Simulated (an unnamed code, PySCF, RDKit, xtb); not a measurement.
# C3H7AlCl2: which of the isomers drawn lies lowest?, part 2 of 2

A sample of isomers of C3H7AlCl2 is drawn. Aim: find which of them has the lowest free energy at 298.15 K, then its properties. The sample is small against all isomers, and the most stable one of this formula need not be in it.

xtb, the unnamed code and PySCF; isolated molecules.

## Step 10: c484b at MP2/def2-TZVPP

Input file input.yaml:

```yaml
crystal:
  periodic: [false, false, false]
  atoms:
    - {symbol: C, position_ang: [-0.019727, -0.529691, -0.221319]}
    - {symbol: C, position_ang: [0.206144, -0.561639, 1.282679]}
    - {symbol: C, position_ang: [-0.225155, 0.735113, 1.972696]}
    - {symbol: Al, position_ang: [-2.090683, 1.184625, 1.659717]}
    - {symbol: Cl, position_ang: [-2.771076, 3.158335, 1.422959]}
    - {symbol: Cl, position_ang: [-3.556316, -0.321078, 1.560176]}
    - {symbol: H, position_ang: [0.318436, -1.455695, -0.710540]}
    - {symbol: H, position_ang: [-1.094469, -0.420821, -0.459925]}
    - {symbol: H, position_ang: [0.514934, 0.311580, -0.691789]}
    - {symbol: H, position_ang: [-0.345983, -1.414064, 1.713782]}
    - {symbol: H, position_ang: [1.272625, -0.758981, 1.489542]}
    - {symbol: H, position_ang: [-0.070110, 0.673075, 3.065562]}
    - {symbol: H, position_ang: [0.392442, 1.586484, 1.634249]}
basis:
  gaussian:
    orbitals: def2-TZVPP
correlation:
  method: mp2
  frozen_orbitals: {H: 0, Cl: 5, C: 1, Al: 5}
```

Command:

```console
dft run input.yaml --threads 2 --pin off --max-ram 6090MiB --events-out events.jsonl --progress --plain --runs-dir runs
```

Output:

```text
Warning: RAYON_NUM_THREADS=2 ignored (pool sized by the plan → 2); use --threads N
Functional definition: HF
  name "HF"
  exchange = exact_x
  correlation = 0
1847 factors; integrals over basis functions are off by at most 1.2e-3 eV
mean field evaluation 1: about -34794.9280 eV, gradient 3.6e1 eV
mean field evaluation 2: about -34795.1512 eV, gradient 3.7e1 eV
mean field evaluation 4: about -34798.8248 eV, gradient 3.7e0 eV
mean field evaluation 8: about -34798.8848 eV, gradient 2.5e-1 eV
mean field -34798.88508913 eV, -1278.8354394939 hartree, gradient 3.4e-6 eV, S^2 0.000000; 0 other end points of the search recorded, 0 dependent functions left out
18 core orbitals not correlated: weight in the atoms' cores, before any rotation towards them, 1.000 or more for the frozen orbitals, at most 0.000 for the correlated occupied ones
reference -34798.88508913 eV, -1278.8354394939 hartree; 18, 18 occupied and 281, 281 virtual orbitals, 1847 factors
second order -26.55976246 eV of doubles, -0.00000000 eV of singles
Total energy: -34825.44485159 eV, -1279.8114927617 hartree
```

Run time: 13 s. Hardware: 2 threads of Arm Neoverse V1, shared host; peak memory 0.98 GiB.

## Step 11: c152b at CCSD(T)/def2-SVP

Input file input.yaml:

```yaml
crystal:
  periodic: [false, false, false]
  atoms:
    - {symbol: C, position_ang: [-0.227411, -0.334388, 0.520178]}
    - {symbol: C, position_ang: [-1.572496, -0.928941, 0.090826]}
    - {symbol: C, position_ang: [-2.739503, -0.016078, 0.479776]}
    - {symbol: Al, position_ang: [-1.809306, -2.717375, 0.842547]}
    - {symbol: Cl, position_ang: [-1.899421, -2.974561, 2.928149]}
    - {symbol: Cl, position_ang: [-1.982897, -4.455608, -0.324750]}
    - {symbol: H, position_ang: [-0.094890, 0.679629, 0.102884]}
    - {symbol: H, position_ang: [0.629924, -0.938067, 0.180208]}
    - {symbol: H, position_ang: [-0.153131, -0.241798, 1.616536]}
    - {symbol: H, position_ang: [-1.570067, -1.051962, -1.007548]}
    - {symbol: H, position_ang: [-2.823807, 0.095306, 1.573621]}
    - {symbol: H, position_ang: [-2.601189, 0.997569, 0.063473]}
    - {symbol: H, position_ang: [-3.708897, -0.387861, 0.109591]}
basis:
  gaussian:
    orbitals: def2-SVP
total_charge: 0
correlation:
  method: ccsd_t
  frozen_orbitals: {H: 0, Cl: 5, C: 1, Al: 5}
```

Command:

```console
dft run input.yaml --threads 2 --pin off --max-ram 6090MiB --events-out events.jsonl --progress --plain --runs-dir runs
```

Output, shortened:

```text
Warning: RAYON_NUM_THREADS=2 ignored (pool sized by the plan → 2); use --threads N
[... 2 set-up lines as earlier in the session ...]
[...]
1280 factors; integrals over basis functions are off by at most 1.3e-3 eV
[...]
mean field -34784.45166537 eV, -1278.3050209541 hartree, gradient 1.9e-6 eV, S^2 0.000000; 0 other end points of the search recorded, 0 dependent functions left out
18 core orbitals not correlated: weight in the atoms' cores, before any rotation towards them, 1.000 or more for the frozen orbitals, at most 0.000 for the correlated occupied ones
reference -34784.45166537 eV, -1278.3050209541 hartree; 18, 18 occupied and 95, 95 virtual orbitals, 1280 factors
second order -20.52963952 eV of doubles, -0.00000000 eV of singles
cycle   1  -21.83829732 eV  change    -1.3e0 eV  update   8.8e-2
[...]
cycle   8  -22.40288104 eV  change   -1.4e-5 eV  update   3.6e-5
perturbative correction -0.59572536 eV, -0.0218925031 hartree
Total energy: -34807.45027177 eV, -1279.1502041503 hartree
```

Run time: 23 s. Hardware: 2 threads of Arm Neoverse V1, shared host; peak memory 0.78 GiB.

## Step 12: Free energies and the winner

Energies in kcal/mol from c484b; G adds the thermal terms to the CCSD(T)/def2-SVP + MP2/def2-TZVPP - MP2/def2-SVP energy. The columns left of the relaxed level are at the tight-binding geometries.

```tsv
label	SMILES	spin	GFN2-xTB	HF/STO-3G	r2SCAN-D4/def2-SVP	PBE0-D4/def2-SVP	HF/def2-SVP	MP2/def2-SVP	CCSD(T)/def2-SVP + MP2/def2-TZVPP - MP2/def2-SVP	G	share at equilibrium	T1
c484b	CC[CH2][Al]([Cl])[Cl]	singlet	0.0	0.0	0.0	0.0	0.0	0.0	0.0	0.0	52.7 %	0.009
c484a	CC[CH2][Al]([Cl])[Cl]	singlet	1.5	-1.3	0.6	1.0	-0.2	0.7	0.3	0.1	46.8 %	0.009
c152b	C[CH](C)[Al]([Cl])[Cl]	singlet	4.9	2.1	3.5	3.3	3.3	3.0	2.9	2.8	0.5 %	0.009
```

Lowest found: c484b, `CC[CH2][Al]([Cl])[Cl]`, a singlet. Bond lengths: C1–C2 1.521 Å, C2–C3 1.531 Å, C3–Al4 1.944 Å, Al4–Cl5 2.101 Å, Al4–Cl6 2.104 Å, C1–H7 1.101 Å, C1–H8 1.106 Å, C1–H9 1.102 Å, C2–H10 1.103 Å, C2–H11 1.104 Å, C3–H12 1.106 Å, C3–H13 1.105 Å. Some angles: C1–C2–C3 112.7°, C2–C3–Al4 113.2°, C3–Al4–Cl5 123.1°, C3–Al4–Cl6 120.7°, Cl5–Al4–Cl6 116.2°, C1–C2–H10 109.2°, C1–C2–H11 109.4°, C3–C2–H10 109.7°, C3–C2–H11 109.8°, C2–C1–H7 112.1°.

```xyz
13

C    -0.0197   -0.5297   -0.2213
C     0.2061   -0.5616    1.2827
C    -0.2252    0.7351    1.9727
Al   -2.0907    1.1846    1.6597
Cl   -2.7711    3.1583    1.4230
Cl   -3.5563   -0.3211    1.5602
H     0.3184   -1.4557   -0.7105
H    -1.0945   -0.4208   -0.4599
H     0.5149    0.3116   -0.6918
H    -0.3460   -1.4141    1.7138
H     1.2726   -0.7590    1.4895
H    -0.0701    0.6731    3.0656
H     0.3924    1.5865    1.6342
```

## Step 13: Density, orbitals and dipole (PBE0/def2-SVPD)

Input file input.yaml:

```yaml
crystal:
  periodic: [false, false, false]
  atoms:
    - {symbol: C, position_ang: [-0.019727, -0.529691, -0.221319]}
    - {symbol: C, position_ang: [0.206144, -0.561639, 1.282679]}
    - {symbol: C, position_ang: [-0.225155, 0.735113, 1.972696]}
    - {symbol: Al, position_ang: [-2.090683, 1.184625, 1.659717]}
    - {symbol: Cl, position_ang: [-2.771076, 3.158335, 1.422959]}
    - {symbol: Cl, position_ang: [-3.556316, -0.321078, 1.560176]}
    - {symbol: H, position_ang: [0.318436, -1.455695, -0.710540]}
    - {symbol: H, position_ang: [-1.094469, -0.420821, -0.459925]}
    - {symbol: H, position_ang: [0.514934, 0.311580, -0.691789]}
    - {symbol: H, position_ang: [-0.345983, -1.414064, 1.713782]}
    - {symbol: H, position_ang: [1.272625, -0.758981, 1.489542]}
    - {symbol: H, position_ang: [-0.070110, 0.673075, 3.065562]}
    - {symbol: H, position_ang: [0.392442, 1.586484, 1.634249]}
basis:
  gaussian:
    orbitals: def2-SVPD
hamiltonian:
  xc: pbe0
output: {forces: true, orbitals: {seedname: orbitals}}
```

Command:

```console
dft run input.yaml --threads 2 --pin off --max-ram 6090MiB --events-out events.jsonl --progress --plain --runs-dir runs
```

Output, shortened:

```text
Warning: RAYON_NUM_THREADS=2 ignored (pool sized by the plan → 2); use --threads N
[... 2 set-up lines as earlier in the session ...]
[...]
1861 factors; integrals over basis functions are off by at most 1.2e-3 eV
[...]
mean field -34844.91359256 eV, -1280.5269557958 hartree, gradient 3.5e-5 eV, S^2 0.000000; 0 other end points of the search recorded, 0 dependent functions left out
[...]
reference -34844.91363661 eV, -1280.5269574148 hartree; 36, 36 occupied and 158, 158 virtual orbitals, 1861 factors
Total energy: -34844.91363661 eV, -1280.5269574148 hartree
Atom 0 at    -0.019727    -0.529691    -0.221319 Å, force     0.002521    -0.017626    -0.091042 eV/Å
Atom 1 at     0.206144    -0.561639     1.282679 Å, force     0.019855    -0.071797     0.041984 eV/Å
Atom 2 at    -0.225155     0.735113     1.972696 Å, force     0.049753     0.057886     0.054512 eV/Å
Atom 3 at    -2.090683     1.184625     1.659717 Å, force     0.151007    -0.032391    -0.013876 eV/Å
Atom 4 at    -2.771076     3.158335     1.422959 Å, force    -0.063789     0.164349    -0.000931 eV/Å
Atom 5 at    -3.556316    -0.321078     1.560176 Å, force    -0.155309    -0.118377     0.017784 eV/Å
Atom 6 at     0.318436    -1.455695    -0.710540 Å, force    -0.014805     0.044261     0.040104 eV/Å
Atom 7 at    -1.094469    -0.420821    -0.459925 Å, force     0.064295    -0.002665    -0.010525 eV/Å
Atom 8 at     0.514934     0.311580    -0.691789 Å, force    -0.022873    -0.036779     0.033956 eV/Å
Atom 9 at    -0.345983    -1.414064     1.713782 Å, force     0.035269     0.047811    -0.027544 eV/Å
Atom 10 at     1.272625    -0.758981     1.489542 Å, force    -0.051911     0.018333    -0.007339 eV/Å
Atom 11 at    -0.070110     0.673075     3.065562 Å, force     0.011231    -0.012801    -0.042681 eV/Å
Atom 12 at     0.392442     1.586484     1.634249 Å, force    -0.025243    -0.040205     0.005598 eV/Å
Dipole moment:     0.508612    -0.156904     0.048376 e Å
```

Wall time 9.6 s (2 threads of Arm Neoverse V1, shared host); peak memory 0.65 GiB.

## Step 14: Electronic excitations (TD-PBE0/def2-SVPD)

An in-house driver calls PySCF's response routines at TD-PBE0/def2-SVPD; it has no typed input.

Output:

```text
coarse grid: 12472 points
cycle   1  E = -1280.3268128583  dE =  2.468e-01  |g| = 4.459e-01  |ddm| = 4.419e+00
cycle   2  E = -1280.3142783114  dE =  1.253e-02  |g| = 5.030e-01  |ddm| = 1.542e+00
cycle   3  E = -1280.3849265271  dE = -7.065e-02  |g| = 3.929e-02  |ddm| = 7.650e-01
cycle   4  E = -1280.3852836655  dE = -3.571e-04  |g| = 1.693e-02  |ddm| = 8.395e-02
cycle   5  E = -1280.3853550778  dE = -7.141e-05  |g| = 4.288e-03  |ddm| = 2.752e-02
cycle   6  E = -1280.3853600778  dE = -5.000e-06  |g| = 9.392e-04  |ddm| = 7.628e-03
final grid: 106616 points
cycle   7  E = -1280.5270075140  dE = -2.223e-05  |g| = 6.407e-03  |ddm| = 7.108e-02
cycle   8  E = -1280.5270021835  dE =  5.331e-06  |g| = 7.798e-03  |ddm| = 1.703e-02
cycle   9  E = -1280.5270186462  dE = -1.646e-05  |g| = 4.232e-04  |ddm| = 9.367e-03
cycle  10  E = -1280.5270186906  dE = -4.439e-08  |g| = 1.262e-04  |ddm| = 8.675e-04
cycle  11  E = -1280.5270186947  dE = -4.115e-09  |g| = 3.453e-05  |ddm| = 2.276e-04
cycle  12  E = -1280.5270186950  dE = -3.315e-10  |g| = 7.534e-06  |ddm| = 7.677e-05
converged SCF energy = -1280.5270186950

Static polarisability (au): isotropic 88.143, principal 76.379 88.348 99.702

Singlet excitations
state   eV       nm        f      main configurations
  1   6.0555    204.7   0.00923   H->L 0.98
  2   6.6356    186.8   0.16811   H->L+1 0.97
  3   6.7537    183.6   0.00008   H-1->L 0.99
  4   7.1142    174.3   0.00667   H-1->L+1 0.84, H-2->L 0.14
  5   7.3270    169.2   0.02453   H-2->L+1 0.56, H-2->L 0.34
  6   7.3534    168.6   0.03914   H-2->L 0.40, H-2->L+1 0.36, H-3->L 0.10
  7   7.3783    168.0   0.00740   H-3->L 0.73, H-5->L 0.11
  8   7.6780    161.5   0.03193   H-4->L 0.80, H-3->L+1 0.10

Triplet excitations (Tamm-Dancoff, eV): 5.5950 5.9419 6.6331
```

The roots found:

```tsv
excited state	energy (eV)	strength
1	6.056	0.0092
2	6.636	0.1681
3	6.754	0.0001
4	7.114	0.0067
5	7.327	0.0245
6	7.353	0.0391
7	7.378	0.0074
8	7.678	0.0319
```

## Step 15: NMR shieldings (GIAO PBE0/pcSseg-1)

An in-house driver calls PySCF's response routines at GIAO PBE0/pcSseg-1; it has no typed input.

Output:

```text
coarse grid: 12472 points
cycle   1  E = -1280.7918814869  dE =  3.041e-01  |g| = 4.760e-01  |ddm| = 3.133e+00
cycle   2  E = -1280.7785162320  dE =  1.337e-02  |g| = 5.505e-01  |ddm| = 1.050e+00
cycle   3  E = -1280.8569833054  dE = -7.847e-02  |g| = 3.462e-02  |ddm| = 5.597e-01
cycle   4  E = -1280.8571870556  dE = -2.038e-04  |g| = 2.111e-02  |ddm| = 5.458e-02
cycle   5  E = -1280.8572897756  dE = -1.027e-04  |g| = 3.730e-03  |ddm| = 2.165e-02
cycle   6  E = -1280.8572929337  dE = -3.158e-06  |g| = 1.424e-03  |ddm| = 5.108e-03
final grid: 106616 points
cycle   7  E = -1280.8903188040  dE = -2.897e-05  |g| = 7.214e-03  |ddm| = 1.918e-02
cycle   8  E = -1280.8903136114  dE =  5.193e-06  |g| = 8.145e-03  |ddm| = 1.225e-02
cycle   9  E = -1280.8903305464  dE = -1.694e-05  |g| = 6.512e-04  |ddm| = 7.056e-03
cycle  10  E = -1280.8903306204  dE = -7.398e-08  |g| = 1.984e-04  |ddm| = 6.915e-04
cycle  11  E = -1280.8903306306  dE = -1.019e-08  |g| = 3.102e-05  |ddm| = 2.207e-04
cycle  12  E = -1280.8903306308  dE = -2.171e-10  |g| = 1.017e-05  |ddm| = 3.648e-05
converged SCF energy = -1280.8903306308

GIAO shielding tensors (ppm)
atom      isotropic    diamagn.    paramagn.     s11        s22        s33       span
  0 C      162.047     250.754     -88.707    143.244    158.950    183.946     40.702
  1 C      164.897     246.408     -81.511    159.083    164.621    170.988     11.904
  2 C      166.939     249.913     -82.973    150.838    161.873    188.106     37.268
  3 Al     363.702     793.786    -430.084    309.137    335.228    446.742    137.605
  4 Cl     876.141    1147.539    -271.399    720.284    881.874   1026.263    305.980
  5 Cl     897.654    1148.343    -250.689    740.059    921.111   1031.792    291.733
  6 H       29.848      30.811      -0.963     25.402     26.478     37.665     12.263
  7 H       30.682      32.808      -2.126     26.163     31.205     34.679      8.516
  8 H       30.383      32.214      -1.831     26.961     28.164     36.023      9.062
  9 H       29.831      30.616      -0.785     26.209     28.294     34.989      8.780
 10 H       29.647      30.177      -0.530     23.971     27.931     37.039     13.068
 11 H       30.484      27.728       2.756     25.756     28.536     37.161     11.405
 12 H       30.722      30.411       0.311     26.351     29.652     36.164      9.813
```

Isotropic shieldings, averaged over atoms that the bond graph makes equivalent (absolute, not shifts):

```tsv
atoms	shielding (ppm)
C1	162.0
C2	164.9
C3	166.9
Al4	363.7
Cl5, Cl6	886.9
H7, H8, H9	30.30
H10, H11	29.74
H12, H13	30.60
```

## Step 16: The cation at the same geometry (PBE0/def2-SVPD)

input.yaml, as its differences from that of step 13:

```diff
@@ -17,6 +17,5 @@
 basis:
-  gaussian:
-    orbitals: def2-SVPD
-hamiltonian:
-  xc: pbe0
-output: {forces: true, orbitals: {seedname: orbitals}}
+  gaussian: {orbitals: def2-SVPD}
+total_charge: 1
+magnetization: {spin_polarized: true, initial_magnetization: 1}
+hamiltonian: {xc: pbe0}
```

Command:

```console
dft run input.yaml --threads 2 --pin off --max-ram 6090MiB --events-out events.jsonl --progress --plain --runs-dir runs
```

Output:

```text
Warning: RAYON_NUM_THREADS=2 ignored (pool sized by the plan → 2); use --threads N
[... 2 set-up lines as earlier in the session ...]
  parameter a = 0.25
  parameter kappa = 0.804
  parameter beta = 0.06672455060314922
  exchange = (1 - a)*pbe_x(kappa = kappa, mu = beta*pi^2/3) + a*exact_x
  correlation = pbe_c(beta = beta)
1772 factors; their error is unknown
mean field evaluation 1: about -34819.9028 eV, gradient 5.1e1 eV
mean field evaluation 2: about -34770.0391 eV, gradient 9.9e1 eV
mean field evaluation 4: about -34832.0181 eV, gradient 1.8e1 eV
mean field evaluation 8: about -34834.4769 eV, gradient 9.8e-1 eV
mean field evaluation 16: about -34834.6850 eV, gradient 1.2e-2 eV
mean field evaluation 32: about -34834.6480 eV, gradient 1.7e0 eV
mean field -34834.68502390 eV, -1280.1510628308 hartree, gradient 1.8e-5 eV, S^2 0.755547; 7 other end points of the search recorded, 0 dependent functions left out
reference -34834.68506892 eV, -1280.1510644853 hartree; 36, 35 occupied and 158, 159 virtual orbitals, 1772 factors
Total energy: -34834.68506892 eV, -1280.1510644853 hartree
```

Run time: 29 s. Hardware: 2 threads of Arm Neoverse V1, shared host; peak memory 0.9 GiB.

Difference from the parent: 10.23 eV.

## Step 17: The anion at the same geometry (PBE0/def2-SVPD)

input.yaml, as its differences from that of step 16:

```diff
@@ -17,5 +17,11 @@
 basis:
-  gaussian: {orbitals: def2-SVPD}
-total_charge: 1
-magnetization: {spin_polarized: true, initial_magnetization: 1}
-hamiltonian: {xc: pbe0}
+  gaussian:
+    orbitals: def2-SVPD
+total_charge: -1
+magnetization:
+  spin_polarized: true
+  initial_magnetization: 1
+hamiltonian:
+  xc: {name: PBE0}
+scf:
+  lower_state_search: off
```

Command:

```console
dft run input.yaml --threads 2 --pin off --max-ram 6090MiB --events-out events.jsonl --progress --plain --runs-dir runs
```

Output, shortened:

```text
Warning: RAYON_NUM_THREADS=2 ignored (pool sized by the plan → 2); use --threads N
[... 2 set-up lines as earlier in the session ...]
[...]
1772 factors; their error is unknown
[...]
mean field -34844.51231110 eV, -1280.5122089743 hartree, gradient 1.1e-6 eV, S^2 0.751453; 0 other end points of the search recorded, 0 dependent functions left out
reference -34844.51235510 eV, -1280.5122105913 hartree; 37, 36 occupied and 157, 158 virtual orbitals, 1772 factors
Total energy: -34844.51235510 eV, -1280.5122105913 hartree
Checks for a lower state left out: stability, starts, cluster_reference, orbital_swaps, neighbouring_geometries, increment
```

Wall time 14 s (2 threads of Arm Neoverse V1, shared host); peak memory 0.9 GiB.

Parent less the species with the added electron: -0.40 eV. In this basis the extra electron isn't bound at this geometry, so the number hangs on the basis; a diffuse state bound by the dipole can't be described by it.

## Step 18: The triplet at the same geometry (PBE0/def2-SVPD)

input.yaml, as its differences from that of step 17:

```diff
@@ -17,11 +17,4 @@
 basis:
-  gaussian:
-    orbitals: def2-SVPD
-total_charge: -1
-magnetization:
-  spin_polarized: true
-  initial_magnetization: 1
-hamiltonian:
-  xc: {name: PBE0}
-scf:
-  lower_state_search: off
+  gaussian: {orbitals: def2-SVPD}
+magnetization: {spin_polarized: true, initial_magnetization: 2}
+hamiltonian: {xc: {name: PBE0}}
```

Command:

```console
dft run input.yaml --threads 2 --pin off --max-ram 6090MiB --events-out events.jsonl --progress --plain --runs-dir runs
```

Output, shortened:

```text
Warning: RAYON_NUM_THREADS=2 ignored (pool sized by the plan → 2); use --threads N
[... 7 set-up lines as earlier in the session ...]
1772 factors; their error is unknown
mean field evaluation 1: about -34828.1773 eV, gradient 4.2e1 eV
mean field evaluation 2: about -34798.6223 eV, gradient 7.8e1 eV
mean field evaluation 4: about -34836.5401 eV, gradient 1.7e1 eV
mean field evaluation 8: about -34838.8561 eV, gradient 6.5e-1 eV
mean field evaluation 16: about -34839.2409 eV, gradient 1.9e-1 eV
mean field evaluation 32: about -34839.1941 eV, gradient 2.2e0 eV
mean field -34839.24112274 eV, -1280.3184963747 hartree, gradient 1.4e-5 eV, S^2 2.004733; 4 other end points of the search recorded, 0 dependent functions left out
reference -34839.24116813 eV, -1280.3184980430 hartree; 37, 35 occupied and 157, 159 virtual orbitals, 1772 factors
Total energy: -34839.24116813 eV, -1280.3184980430 hartree
```

Run time: 26 s. Hardware: 2 threads of Arm Neoverse V1, shared host; peak memory 0.9 GiB.

It lies 5.67 eV above the singlet.

## Step 19: What came out

This closing draws on all 2 parts.

| quantity | value |
| --- | --- |
| lowest structure found | CC[CH2][Al]([Cl])[Cl], singlet |
| next finalist | CC[CH2][Al]([Cl])[Cl], singlet, 0.1 kcal/mol higher in G |
| share at equilibrium, among the finalists | 52.7 % |
| funnel | 67 starts, 56 minima at GFN2-xTB from these starts (58 with those found later), 7 screening runs, 3 relaxed, 3 ranked |
| dipole moment (PBE0/def2-SVPD) | 2.57 D |
| HOMO energy (PBE0/def2-SVPD) | -8.35 eV |
| LUMO energy (PBE0/def2-SVPD) | -0.95 eV |
| HOMO–LUMO gap (PBE0/def2-SVPD) | 7.40 eV |
| lowest excitation (TD-PBE0/def2-SVPD) | 6.06 eV (f = 0.009) |
| strongest of the states computed, same level | 6.64 eV (f = 0.168) |
| lowest triplet excitation, same level, Tamm-Dancoff | 5.59 eV |
| vertical ionisation energy | 10.23 eV |
| vertical electron affinity | -0.40 eV (unbound: the value depends on the basis) |
| vertical triplet less singlet | +5.67 eV |

The lowest structure found is `CC[CH2][Al]([Cl])[Cl]`. The next finalist is drawn with the same bonds. At 0.1 kcal/mol the two aren't resolved. GFN2-xTB, HF/STO-3G, r2SCAN-D4/def2-SVP, PBE0-D4/def2-SVP, HF/def2-SVP and MP2/def2-SVP already put its bonding pattern lowest among the structures in one piece. Lowest found is not proven lowest: the search is finite, and each finalist counts with one conformer.
